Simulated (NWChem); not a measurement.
# C3H9OSi− (SMILES C[Si](C)(C)[O-]) at 4 levels

Wanted: a comparison of 4 runs (HF/STO-3G, HF/3-21G, B3LYP/6-31G*) of C3H9OSi−. 

The results are computed with NWChem 7.3.0.

## (1) The system as given

C3H9OSi−: 14 atoms, total charge -1, spin state singlet. SMILES: `C[Si](C)(C)[O-]`. Geometry: relaxed at PBE0-D4/def2-TZVPD.

Bond lengths: C1–Si2 1.915 Å, Si2–C3 1.915 Å, Si2–C4 1.915 Å, Si2–O5 1.565 Å, C1–H6 1.096 Å, C1–H7 1.097 Å, C1–H8 1.096 Å, C3–H9 1.096 Å, C3–H10 1.096 Å, C3–H11 1.097 Å, C4–H12 1.097 Å, C4–H13 1.096 Å, C4–H14 1.096 Å. Some angles: C1–Si2–C3 103.4°, C1–Si2–C4 103.4°, C1–Si2–O5 115.0°, C3–Si2–C4 103.4°, C3–Si2–O5 115.0°, C4–Si2–O5 115.0°, Si2–C1–H6 110.1°, Si2–C1–H7 112.8°, Si2–C1–H8 110.1°, Si2–C3–H9 110.1°.

## (2) Energy and gradient at HF/STO-3G (run 1)

a.nw

```
start a
memory 2200 mb
charge -1

geometry units angstrom noautosym nocenter noautoz
  C       -1.646600       0.539000       0.169200
  Si       0.191800       0.538300      -0.368600
  C        1.137500       0.308400       1.281200
  C        0.399600      -1.154700      -1.239900
  O        0.633100       1.776900      -1.216600
  H       -1.862700       1.429100       0.770400
  H       -1.917700      -0.345400       0.759200
  H       -2.296500       0.572900      -0.712300
  H        1.010000       1.193400       1.914400
  H        2.210000       0.195100       1.087700
  H        0.798500      -0.568100       1.847500
  H        0.080800      -1.997500      -0.614000
  H        1.449100      -1.311000      -1.513100
  H       -0.186900      -1.176400      -2.165100
end

basis spherical bse
  * library STO-3G
end

scf
  thresh 1e-08
  maxiter 80
  print low
end

task scf gradient
```

On the command line:

```bash
$ nwchem a.nw > a.out
```

The program printed:

```text
[...]
  functions       =    38
[...]
  wavefunction    = RHF
[...]
         Total SCF energy =   -476.741689086672
      One-electron energy =  -1148.594273204306
      Two-electron energy =    432.597765397607
 Nuclear repulsion energy =    239.254818720028
        Time for solution =      6.0s
[...]
                         RHF ENERGY GRADIENTS
    atom               coordinates                        gradient
                 x          y          z           x          y          z
   1 C      -3.111623   1.018562   0.319742   -0.001832   0.005698  -0.002697
   2 Si      0.362449   1.017239  -0.696553    0.000017   0.000018  -0.000069
   3 C       2.149563   0.582791   2.421117    0.004022   0.005253  -0.000394
   4 C       0.755135  -2.182067  -2.343071    0.002428   0.002129  -0.005695
   5 O       1.196386   3.357854  -2.299041   -0.005538  -0.015543   0.010642
   6 H      -3.519993   2.700607   1.455845    0.001401   0.009977   0.004728
   7 H      -3.623928  -0.652711   1.434680    0.001907  -0.010227   0.005339
   8 H      -4.339756   1.082624  -1.346052   -0.003117   0.001108  -0.010683
   9 H       1.908623   2.255199   3.617691   -0.002808   0.010352   0.003011
  10 H       4.176294   0.368686   2.055455    0.009688  -0.000023  -0.005569
  11 H       1.508946  -1.073553   3.491269   -0.006520  -0.009531   0.002045
[...]
```

Run time: 7.5 s. Hardware: 1 thread of Intel Xeon Platinum 8375C at 2.90GHz (Ice Lake), shared host; peak memory 0.099 GiB.

## (3) Energy and forces at HF/3-21G (run 2)

run.xyz

```xyz
14

C     -1.646600     0.539000     0.169200
Si     0.191800     0.538300    -0.368600
C      1.137500     0.308400     1.281200
C      0.399600    -1.154700    -1.239900
O      0.633100     1.776900    -1.216600
H     -1.862700     1.429100     0.770400
H     -1.917700    -0.345400     0.759200
H     -2.296500     0.572900    -0.712300
H      1.010000     1.193400     1.914400
H      2.210000     0.195100     1.087700
H      0.798500    -0.568100     1.847500
H      0.080800    -1.997500    -0.614000
H      1.449100    -1.311000    -1.513100
H     -0.186900    -1.176400    -2.165100
```

run.py

```python
from ase.io import read
from ase.calculators.nwchem import NWChem

molecule = read('run.xyz')

calc = NWChem(
    label='run',
    theory='scf',
    memory='2200 mb',
    basis='3-21G',
    basispar='spherical bse',
    charge=-1,
    scf={'nopen': '0', 'rhf': None, 'thresh': '1e-08', 'maxiter': '80'},
)
molecule.calc = calc

forces = molecule.get_forces()
print(f"energy = {molecule.get_potential_energy():.6f} eV")
print("forces (eV/A):")
for s, f in zip(molecule.symbols, forces):
    print(f"{s:2s} {f[0]:10.5f} {f[1]:10.5f} {f[2]:10.5f}")
print("dipole (e A):", molecule.get_dipole_moment().round(4))
```

On the command line:

```bash
$ export ASE_NWCHEM_COMMAND="nwchem PREFIX.nwi > PREFIX.nwo"
$ python run.py
```

The program printed:

```text
energy = -13064.013180 eV
forces (eV/A):
C    -0.63439   -0.09698    0.23927
Si   -0.29002   -0.81226    0.55860
C     0.27367   -0.17376    0.60318
C     0.03456   -0.64931   -0.21911
O     0.58961    1.65456   -1.13283
H     0.02612   -0.21484   -0.11760
H     0.04098    0.19304   -0.12305
H     0.12362   -0.02468    0.21422
H     0.03126   -0.21623   -0.11477
H    -0.23793    0.00735    0.06973
H     0.08372    0.19000   -0.10814
H     0.07122    0.16656   -0.14424
H    -0.23922    0.00324    0.06489
H     0.12676   -0.02674    0.20990
dipole (e A): [-0.4126 -1.158   0.7927]
```

The calculator wrote run.nwi:

```
title "run"

permanent_dir run

scratch_dir run

start run

geometry units angstrom nocenter noautosym noautoz
  C  -1.6466000000000001e+00 5.3900000000000003e-01 1.6919999999999999e-01
  Si 1.9180000000000000e-01 5.3830000000000000e-01 -3.6859999999999998e-01
  C  1.1375000000000000e+00 3.0840000000000001e-01 1.2811999999999999e+00
  C  3.9960000000000001e-01 -1.1547000000000001e+00 -1.2399000000000000e+00
  O  6.3310000000000000e-01 1.7768999999999999e+00 -1.2165999999999999e+00
  H  -1.8627000000000000e+00 1.4291000000000000e+00 7.7039999999999997e-01
  H  -1.9177000000000000e+00 -3.4539999999999998e-01 7.5919999999999999e-01
  H  -2.2965000000000000e+00 5.7289999999999996e-01 -7.1230000000000004e-01
  H  1.0100000000000000e+00 1.1934000000000000e+00 1.9144000000000001e+00
  H  2.2100000000000000e+00 1.9510000000000000e-01 1.0876999999999999e+00
  H  7.9849999999999999e-01 -5.6810000000000005e-01 1.8474999999999999e+00
  H  8.0799999999999997e-02 -1.9975000000000001e+00 -6.1399999999999999e-01
  H  1.4491000000000001e+00 -1.3109999999999999e+00 -1.5130999999999999e+00
  H  -1.8690000000000001e-01 -1.1763999999999999e+00 -2.1650999999999998e+00
end

charge -1

memory 2200 mb

basis spherical bse noprint
   * library 3-21G
end

scf
  nopen 0
  rhf
  thresh 1e-08
  maxiter 80
end

task scf gradient
```

run.nwo, shortened:

```text
[...]
      One-electron energy =  -1147.080265896210
[... 1 line left out ...]
 Nuclear repulsion energy =    239.254818720028
[... 43 lines left out ...]
                       ROHF Final Molecular Orbital Analysis
[... 233 lines left out ...]
     1   1 0 0     -0.779685      0.000000     12.051916
[...]
  wavefunction    =   RHF
                         RHF ENERGY GRADIENTS
    atom               coordinates                        gradient
                 x          y          z           x          y          z
   1 C      -3.111623   1.018562   0.319742    0.012337   0.001886  -0.004653
   2 Si      0.362449   1.017239  -0.696553    0.005640   0.015796  -0.010863
   3 C       2.149563   0.582791   2.421117   -0.005322   0.003379  -0.011730
[... 10 lines of this table left out ...]
  14 H      -0.353190  -2.223074  -4.091446   -0.002465   0.000520  -0.004082
[...]
```

Wall time 9.3 s (1 thread of Intel Xeon Platinum 8375C at 2.90GHz (Ice Lake), shared host); peak memory 0.099 GiB.

Run 3 isn't shown in full; the table further down has it.

## (4) Energy and forces at B3LYP/6-31G(d) (Cartesian functions) (run 4)

run.xyz is that of step 3.

run.py

```python
from ase.io import read
from ase.calculators.nwchem import NWChem

atoms = read('run.xyz')

calc = NWChem(
    label='run',
    theory='dft',
    memory='2200 mb',
    basis='6-31G*',
    charge=-1,
    dft={'xc': 'b3lyp', 'mult': '1', 'grid': 'fine', 'convergence': 'energy 1e-08', 'iterations': '100', 'mulliken': None},
)
atoms.calc = calc

forces = atoms.get_forces()
print(f"energy = {atoms.get_potential_energy():.6f} eV")
print("forces (eV/A):")
for s, f in zip(atoms.symbols, forces):
    print(f"{s:2s} {f[0]:10.5f} {f[1]:10.5f} {f[2]:10.5f}")
print("dipole (e A):", atoms.get_dipole_moment().round(4))
```

On the command line:

```bash
$ export ASE_NWCHEM_COMMAND="nwchem PREFIX.nwi > PREFIX.nwo"
$ python run.py
```

The program printed:

```text
energy = -13184.885867 eV
forces (eV/A):
C    -0.03157   -0.05564    0.03872
Si    0.02088    0.06001   -0.03913
C    -0.01394   -0.05842    0.04695
C    -0.01707   -0.06592    0.03132
O     0.16722    0.46897   -0.32118
H    -0.06896    0.07292    0.07261
H    -0.10953   -0.08757    0.08382
H    -0.10680   -0.00422   -0.05862
H     0.01100    0.06603    0.10398
H     0.11642   -0.02216    0.03054
H     0.00874   -0.09652    0.12922
H    -0.02232   -0.16085    0.02417
H     0.09534   -0.06438   -0.04206
H    -0.04937   -0.05224   -0.10032
dipole (e A): [-0.3888 -1.0912  0.747 ]
```

The calculator wrote run.nwi:

```
title "run"

permanent_dir run

scratch_dir run

start run

geometry units angstrom nocenter noautosym noautoz
  C  -1.6466000000000001e+00 5.3900000000000003e-01 1.6919999999999999e-01
  Si 1.9180000000000000e-01 5.3830000000000000e-01 -3.6859999999999998e-01
  C  1.1375000000000000e+00 3.0840000000000001e-01 1.2811999999999999e+00
  C  3.9960000000000001e-01 -1.1547000000000001e+00 -1.2399000000000000e+00
  O  6.3310000000000000e-01 1.7768999999999999e+00 -1.2165999999999999e+00
  H  -1.8627000000000000e+00 1.4291000000000000e+00 7.7039999999999997e-01
  H  -1.9177000000000000e+00 -3.4539999999999998e-01 7.5919999999999999e-01
  H  -2.2965000000000000e+00 5.7289999999999996e-01 -7.1230000000000004e-01
  H  1.0100000000000000e+00 1.1934000000000000e+00 1.9144000000000001e+00
  H  2.2100000000000000e+00 1.9510000000000000e-01 1.0876999999999999e+00
  H  7.9849999999999999e-01 -5.6810000000000005e-01 1.8474999999999999e+00
  H  8.0799999999999997e-02 -1.9975000000000001e+00 -6.1399999999999999e-01
  H  1.4491000000000001e+00 -1.3109999999999999e+00 -1.5130999999999999e+00
  H  -1.8690000000000001e-01 -1.1763999999999999e+00 -2.1650999999999998e+00
end

charge -1

memory 2200 mb

basis noprint
   * library 6-31G*
end

dft
  xc b3lyp
  mult 1
  grid fine
  convergence energy 1e-08
  iterations 100
  mulliken
end

task dft gradient
```

run.nwo, shortened:

```text
[...]
         Total DFT energy =     -484.535622527985
[...]
  wavefunction    = closed shell
                         DFT ENERGY GRADIENTS
    atom               coordinates                        gradient
                 x          y          z           x          y          z
   1 C      -3.111623   1.018562   0.319742    0.000614   0.001082  -0.000753
   2 Si      0.362449   1.017239  -0.696553   -0.000406  -0.001167   0.000761
   3 C       2.149563   0.582791   2.421117    0.000271   0.001136  -0.000913
[... 10 lines of this table left out ...]
  14 H      -0.353190  -2.223074  -4.091446    0.000960   0.001016   0.001951
[...]
```

Run time: 57 s. Hardware: 1 thread of Intel Xeon Platinum 8375C at 2.90GHz (Ice Lake), shared host; peak memory 0.13 GiB.

## (5) The series

```
run                               level  iteration cap  module  energy (Eh)  largest force (eV/Å)  wall time
  1                           HF/STO-3G             80     scf  -476.741689                 1.010      7.5 s
  2                            HF/3-21G             80     scf  -480.093633                 2.090      9.3 s
  3  B3LYP/6-31G* (spherical functions)            100     dft  -484.530187                 0.619       52 s
  4  B3LYP/6-31G* (Cartesian functions)            100     dft  -484.535623                 0.592       57 s
```

## (6) What came out

| quantity | value |
| --- | --- |
| run 4: total energy | -484.53562 Eh |
| run 4: HOMO energy | -0.21 eV |
| run 4: LUMO energy | 6.54 eV |
| run 4: HOMO–LUMO gap (to an unbound level, set by the basis) | 6.76 eV |
| run 4: largest force on an atom | 0.592 eV/Å |

**Reading.** Over runs 2, 3, 4 the HOMO–LUMO gap runs from 6.76 eV (B3LYP/6-31G*) to 14.85 eV (HF/3-21G). The two ends differ in method and basis. The empty levels of an anion lie above zero and hang on the basis. In run 1 the basis is minimal, so the values are rough. All runs together took 2.1 min, the longest 57 s.
